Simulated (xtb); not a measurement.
**CH3BrO2Zn (SMILES OC[O][Zn][Br]) at GFN1-xTB**

What is the vertical ionisation energy of CH3BrO2Zn at GFN1-xTB? 

The calculation is run with xtb 6.7.1.

17 further runs of the same task are left out: 17 set aside as unsound or not needed.

### Step 1. The system as given

CH3BrO2Zn: 8 atoms, total charge 0, spin state singlet. As SMILES, `OC[O][Zn][Br]`. The shape comes from GFN2-xTB, which is rough for such elements, and wasn't checked as a minimum. This is one conformer, not always the lowest.

Bond lengths: O1–C2 1.442 Å, C2–O3 1.343 Å, O1–Zn4 2.152 Å, O3–Zn4 1.775 Å, Zn4–Br5 2.234 Å, O1–H6 0.966 Å, C2–H7 1.104 Å, C2–H8 1.106 Å. Some angles: O1–C2–O3 106.4°, C2–O1–Zn4 82.9°, C2–O3–Zn4 102.0°, O1–Zn4–O3 68.5°, O1–Zn4–Br5 133.7°, O3–Zn4–Br5 145.4°, O1–C2–H7 108.6°, O1–C2–H8 108.7°, O3–C2–H7 111.0°, O3–C2–H8 112.2°.

### Step 2. Energy and gradient at GFN1-xTB

Input file coord:

```
$coord angs
    -0.2098000     0.5337800     0.8050000  O
     0.5586000    -0.6443600     0.4859900  C
     0.3650600    -0.8799800    -0.8222300  O
    -0.8540800     0.3407200    -1.2395700  Zn
    -1.5407000     1.7997400    -2.7851800  Br
    -0.1470000     0.7688500     1.7402400  H
     1.6224900    -0.4389400     0.6975800  H
     0.2054300    -1.4798100     1.1181700  H
$end
```

Command:

```console
$ xtb --json --gfn 1 --grad -- coord > xtb.out 2> xtb.err
```

What it wrote (excerpt; [...] marks lines left out):

```text
* xtb version 6.7.1
[...]
          :  # basis functions                  32          :
[...]
          :  # electrons                        28          :
[...]
          :  Hamiltonian                  GFN1-xTB          :
[...]
          :  net charge                          0          :
          :  unpaired electrons                  0          :
[...]
   *** convergence criteria satisfied after 13 iterations ***
[...]
         ::                     SUMMARY                     ::
         :::::::::::::::::::::::::::::::::::::::::::::::::::::
         :: total energy             -17.848796171838 Eh    ::
         :: gradient norm              0.025480923749 Eh/a0 ::
         :: HOMO-LUMO gap              4.728135210616 eV    ::
         ::.................................................::
         :: SCC energy               -17.930234187250 Eh    ::
         :: -> electrostatic           0.112423212984 Eh    ::
         :: repulsion energy           0.083945057651 Eh    ::
         :: dispersion energy         -0.002507042238 Eh    ::
         :: halogen bond corr.        -0.000000000002 Eh    ::
         :: add. restraining           0.000000000000 Eh    ::
         :: total charge              -0.000000000000 e     ::
         :::::::::::::::::::::::::::::::::::::::::::::::::::::
[...]
        14        2.0000           -0.4055862             -11.0366 (HOMO)
        15                         -0.2318304              -6.3084 (LUMO)
[...]
     #   Z sym  total        # sym  WBO       # sym  WBO       # sym  WBO
 ---------------------------------------------------------------------------
     1   8      2.036 --     6      0.870     2      0.865     4      0.219
     2   6      3.870 --     3      1.074     8      0.960     7      0.960
                             1      0.865
     3   8      1.944 --     2      1.074     4      0.653     5      0.113
     4  30      2.084 --     5      1.183     3      0.653     1      0.219
     5  35      1.324 --     4      1.183     3      0.113
     6   1      0.891 --     1      0.870
     7   1      1.023 --     2      0.960
     8   1      1.022 --     2      0.960
 ---------------------------------------------------------------------------
[...]
          | TOTAL ENERGY              -17.848796171838 Eh   |
          | GRADIENT NORM               0.025480923749 Eh/α |
          | HOMO-LUMO GAP               4.728135210616 eV   |
           -------------------------------------------------
[...]
```

Standard error:

```text
normal termination of xtb
```

Wall time 0.03 s (1 thread of Arm Neoverse N1, shared host).

### Step 3. The doublet cation

Input file xcontrol:

```
$chrg 1
$spin 1
$end
```

Input file geom.xyz:

```xyz
8
CH3BrO2Zn
O     -0.20980     0.53378     0.80500
C      0.55860    -0.64436     0.48599
O      0.36506    -0.87998    -0.82223
Zn    -0.85408     0.34072    -1.23957
Br    -1.54070     1.79974    -2.78518
H     -0.14700     0.76885     1.74024
H      1.62249    -0.43894     0.69758
H      0.20543    -1.47981     1.11817
```

Command:

```console
$ xtb geom.xyz -I xcontrol --gfn1 --grad --json > xtb.out
```

What it wrote (excerpt; [...] marks lines left out):

```text
* xtb version 6.7.1
[...]
[WARNING] Please study the warnings concerning your input carefully
-1- prog_main_parseArguments: The use of '--gfn1' is discouraged, please use '--gfn 1' next time
########################################################################
[...]
          :  # basis functions                  32          :
[...]
          :  # electrons                        27          :
[...]
          :  Hamiltonian                  GFN1-xTB          :
[...]
          :  net charge                          1          :
          :  unpaired electrons                  1          :
[...]
   *** convergence criteria satisfied after 17 iterations ***
[...]
         ::                     SUMMARY                     ::
         :::::::::::::::::::::::::::::::::::::::::::::::::::::
         :: total energy             -17.318820403424 Eh    ::
         :: gradient norm              0.062126681200 Eh/a0 ::
         :: HOMO-LUMO gap              5.134664524677 eV    ::
         ::.................................................::
         :: SCC energy               -17.400258418835 Eh    ::
         :: -> electrostatic           0.181053978385 Eh    ::
         :: repulsion energy           0.083945057651 Eh    ::
         :: dispersion energy         -0.002507042238 Eh    ::
         :: halogen bond corr.        -0.000000000002 Eh    ::
         :: add. restraining           0.000000000000 Eh    ::
         :: total charge               1.000000000000 e     ::
         :::::::::::::::::::::::::::::::::::::::::::::::::::::
[...]
        14        1.0252           -0.6524152             -17.7531 (HOMO)
        15                         -0.4637198             -12.6185 (LUMO)
[...]
          | TOTAL ENERGY              -17.318820403424 Eh   |
          | GRADIENT NORM               0.062126681200 Eh/α |
          | HOMO-LUMO GAP               5.134664524677 eV   |
           -------------------------------------------------
[...]
```

Standard error:

```text
normal termination of xtb
```

Run time: 0.034 s. Hardware: 1 thread of Arm Neoverse N1, shared host.

### Step 4. What came out

At GFN1-xTB:

| quantity | value |
| --- | --- |
| singlet CH3BrO2Zn: total energy | -17.84880 Eh |
| singlet CH3BrO2Zn: dipole moment | 5.49 D |
| singlet CH3BrO2Zn: HOMO energy | -11.04 eV |
| singlet CH3BrO2Zn: LUMO energy | -6.31 eV |
| singlet CH3BrO2Zn: HOMO–LUMO gap | 4.73 eV |
| singlet CH3BrO2Zn: dispersion energy | -6.58 kJ/mol |
| singlet CH3BrO2Zn: largest force on an atom | 0.870 eV/Å |
| doublet cation: total energy | -17.31882 Eh |
| doublet cation: HOMO energy (partly filled) | -17.75 eV |
| doublet cation: LUMO energy | -12.62 eV |
| doublet cation: dispersion energy | -6.58 kJ/mol |
| doublet cation: largest force on an atom | 2.387 eV/Å |
| vertical ionisation energy (to the doublet cation) | 14.421 eV |

What this shows: Removing an electron at fixed nuclei costs 14.42 eV (333 kcal/mol). The largest force (singlet CH3BrO2Zn) is 0.87 eV/Å: the shape isn't a stationary point for this species at this level. No empirical shift is applied, and without it xTB methods put this difference several eV too high.
